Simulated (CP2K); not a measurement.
# CH5AlClN (SMILES [NH2][AlH][CH2]Cl) at PM6

Aim: the vertical electron affinity of CH5AlClN at PM6, from 2 runs. 

The results are computed with CP2K 2026.2.

4 further runs of the same task are left out: 4 set aside as unsound or not needed.

**1. The structure to begin with**

CH5AlClN has 9 atoms, charge 0, and is taken as a singlet. As SMILES, `[NH2][AlH][CH2]Cl`. The shape comes from GFN2-xTB, which is rough for such elements, and wasn't checked as a minimum. This is one conformer, not always the lowest.

Bond lengths: N1–Al2 1.776 Å, Al2–C3 2.025 Å, C3–Cl4 1.801 Å, N1–H5 1.012 Å, N1–H6 1.011 Å, Al2–H7 1.526 Å, C3–H8 1.093 Å, C3–H9 1.093 Å. Some angles: N1–Al2–C3 120.9°, Al2–C3–Cl4 87.3°, N1–Al2–H7 118.4°, C3–Al2–H7 120.7°, Al2–N1–H5 126.4°, Al2–N1–H6 126.3°, Al2–C3–H8 122.5°, Al2–C3–H9 122.3°, Cl4–C3–H8 106.6°, Cl4–C3–H9 106.6°.

**2. The energy at PM6**

The input, mol.inp:

```
&GLOBAL
  PROJECT_NAME mol
  RUN_TYPE ENERGY
  PRINT_LEVEL MEDIUM
&END GLOBAL
&FORCE_EVAL
  METHOD Quickstep
  &DFT
    CHARGE 0
    MULTIPLICITY 1
    ! Quickstep
    &QS
      METHOD PM6
      EPS_DEFAULT 1.0E-10
      &SE
        &COULOMB
          CUTOFF [angstrom] 50
          RC_RANGE [angstrom] 0
        &END COULOMB
        &EXCHANGE
          CUTOFF [angstrom] 50
          RC_RANGE [angstrom] 0
        &END EXCHANGE
      &END SE
    &END QS
    ! no periodic images
    &POISSON
      PERIODIC NONE
      POISSON_SOLVER ANALYTIC
    &END POISSON
    &SCF
      SCF_GUESS ATOMIC
      EPS_SCF 1.0E-06
      MAX_SCF 30
      &OT ON
        MINIMIZER CG
        PRECONDITIONER FULL_ALL
      &END OT
      &OUTER_SCF
        EPS_SCF 1.0E-06
        MAX_SCF 10
      &END OUTER_SCF
    &END SCF
    &PRINT
      &MOMENTS
        PERIODIC F
        REFERENCE COM
        MAX_MOMENT 1
      &END MOMENTS
      &MO_CUBES
        NLUMO 1
        NHOMO -1
        WRITE_CUBE F
      &END MO_CUBES
      &HIRSHFELD OFF
      &END HIRSHFELD
    &END PRINT
  &END DFT
  ! atoms, cell and kinds
  &SUBSYS
    ! box in angstrom
    &CELL
      ABC [angstrom] 19.2 20.8 17.8
      PERIODIC NONE
    &END CELL
    &COORD
      N     -0.215130     1.870510     0.070100
      Al     0.574110     0.280620     0.002370
      C     -0.521400    -1.422100    -0.040510
      Cl     1.037090    -2.320890    -0.127830
      H     -0.450910     2.389010     0.906120
      H     -0.367350     2.496420    -0.709770
      H      2.099300     0.227600    -0.021300
      H     -1.051830    -1.801260     0.837110
      H     -1.103860    -1.719920    -0.916280
    &END COORD
    &TOPOLOGY
      &CENTER_COORDINATES
      &END CENTER_COORDINATES
    &END TOPOLOGY
  &END SUBSYS
&END FORCE_EVAL
```

Started as:

```sh
$ OMP_NUM_THREADS=1 cp2k.psmp -i mol.inp -o mol.out
```

Output, shortened:

```text
CP2K| version string:                                       CP2K version 2026.2
[...]
 GLOBAL| Method name                                                        CP2K
[...]
 GLOBAL| Run type                                                         ENERGY
[...]
                             - Atoms:                                          9
[...]
                             - Spherical basis functions:                     31
[...]
 Number of electrons:                                                         24
[...]
     1 OT CG       0.15E+00    0.0     0.27772080       -20.5427670201 -2.05E+01
[...]
     6 OT CG       0.32E+00    0.0     0.00000066       -24.7877598107 -3.27E-10
  *** SCF run converged in     6 steps ***
  Core-core repulsion energy [eV]:                           1226.68984508535891
  Core Hamiltonian energy [eV]:                             -1097.24956683139908
  Two-electron integral energy [eV]:                        -1607.89905081544225
  Electronic energy [eV]:                                   -1901.19909223912009
  Total energy [eV]:                                         -674.50924715376129
  Atomic reference energy [eV]:                               675.67076963269631
  Heat of formation [kcal/mol]:                                26.78534680550635
[...]
 SE_DIPOLE| Moment [Debye]          0.92527751      -1.81497934      -0.12965142
 SE_DIPOLE| Derivative [a.u.]       0.00000000       0.00000000       0.00000000
 *** WARNING in qs_scf_post_se.F:140 :: Printing of MO cube files not ***
 *** implemented for Semi-Empirical method.                           ***
 ENERGY| Total FORCE_EVAL ( QS ) energy [hartree]            -24.787759810725149
[...]
```

It took 1.2 s on 1 thread of Intel Xeon 6975P-C (Granite Rapids), shared host; peak memory 0.19 GiB.

**3. The doublet anion, same level**

The input, molecule.inp:

```
&GLOBAL
    PROJECT molecule
    RUN_TYPE ENERGY
    PRINT_LEVEL MEDIUM
&END
&FORCE_EVAL
    METHOD Quickstep
    &DFT
        CHARGE -1
        MULTIPLICITY 2
        LSD T
        # Quickstep
        &QS
            METHOD PM6
            EPS_DEFAULT 1.0E-10
            &SE
                &COULOMB
                    CUTOFF [angstrom] 50
                    RC_RANGE [angstrom] 0
                &END
                &EXCHANGE
                    CUTOFF [angstrom] 50
                    RC_RANGE [angstrom] 0
                &END
            &END
        &END
        # cluster boundary conditions
        &POISSON
            PERIODIC NONE
            POISSON_SOLVER ANALYTIC
        &END
        &SCF
            SCF_GUESS ATOMIC
            EPS_SCF 1.0E-06
            MAX_SCF 40
            &OT
                MINIMIZER DIIS
                PRECONDITIONER FULL_ALL
            &END
            &OUTER_SCF
                EPS_SCF 1.0E-06
                MAX_SCF 8
            &END
        &END
        # extra output
        &PRINT
            &MOMENTS
                PERIODIC F
                REFERENCE COM
                MAX_MOMENT 1
            &END
            &MO_CUBES
                NLUMO 5
                NHOMO -1
                WRITE_CUBE F
            &END
            &HIRSHFELD OFF
            &END
        &END
    &END
    # atoms, cell and kinds
    &SUBSYS
        # vacuum box
        &CELL
            ABC 19.2 20.8 17.8
            PERIODIC NONE
        &END
        &COORD
            N     -0.215130     1.870510     0.070100
            Al     0.574110     0.280620     0.002370
            C     -0.521400    -1.422100    -0.040510
            Cl     1.037090    -2.320890    -0.127830
            H     -0.450910     2.389010     0.906120
            H     -0.367350     2.496420    -0.709770
            H      2.099300     0.227600    -0.021300
            H     -1.051830    -1.801260     0.837110
            H     -1.103860    -1.719920    -0.916280
        &END
        &TOPOLOGY
            &CENTER_COORDINATES
            &END
        &END
    &END
&END
```

Started as:

```sh
$ OMP_NUM_THREADS=1 cp2k.psmp -i molecule.inp > molecule.out 2>&1
```

Output, shortened:

```text
CP2K| version string:                                       CP2K version 2026.2
[...]
 GLOBAL| Method name                                                        CP2K
[...]
 GLOBAL| Run type                                                         ENERGY
[...]
                             - Atoms:                                          9
[...]
                             - Spherical basis functions:                     31
[...]
 Number of electrons:                                                         13
[...]
     1 OT DIIS     0.15E+00    0.0     0.12767034       -20.5593330291 -2.06E+01
[...]
    13 OT DIIS     0.15E+00    0.0     0.00000065       -24.7556964591 -3.38E-10
  *** SCF run converged in    13 steps ***
  Core-core repulsion energy [eV]:                           1226.68984508535891
  Core Hamiltonian energy [eV]:                             -1129.91338613136486
  Two-electron integral energy [eV]:                        -1540.82643587761959
  Electronic energy [eV]:                                   -1900.32660407017488
  Total energy [eV]:                                         -673.63675898481574
  Atomic reference energy [eV]:                               675.67076963269631
  Heat of formation [kcal/mol]:                                46.90540355234864
[...]
 SE_DIPOLE| Moment [Debye]          0.51850117      -5.51772755      -0.26625336
 SE_DIPOLE| Derivative [a.u.]       0.00000000       0.00000000       0.00000000
 *** WARNING in qs_scf_post_se.F:140 :: Printing of MO cube files not ***
 *** implemented for Semi-Empirical method.                           ***
 ENERGY| Total FORCE_EVAL ( QS ) energy [hartree]            -24.755696459094640
[...]
```

It took 1.5 s on 1 thread of Intel Xeon 6975P-C (Granite Rapids), shared host; peak memory 0.19 GiB.

**4. Outcome**

Level: PM6.

```
                                         quantity          value
                   singlet CH5AlClN: total energy   -24.78776 Eh
                  singlet CH5AlClN: dipole moment         2.04 D
              singlet CH5AlClN: heat of formation  26.8 kcal/mol
                      doublet anion: total energy   -24.75570 Eh
                 doublet anion: heat of formation  46.9 kcal/mol
vertical electron affinity (to the doublet anion)      -0.872 eV
```

In words: The anion lies 0.87 eV (20.1 kcal/mol) above the neutral: the electron isn't bound at this level.
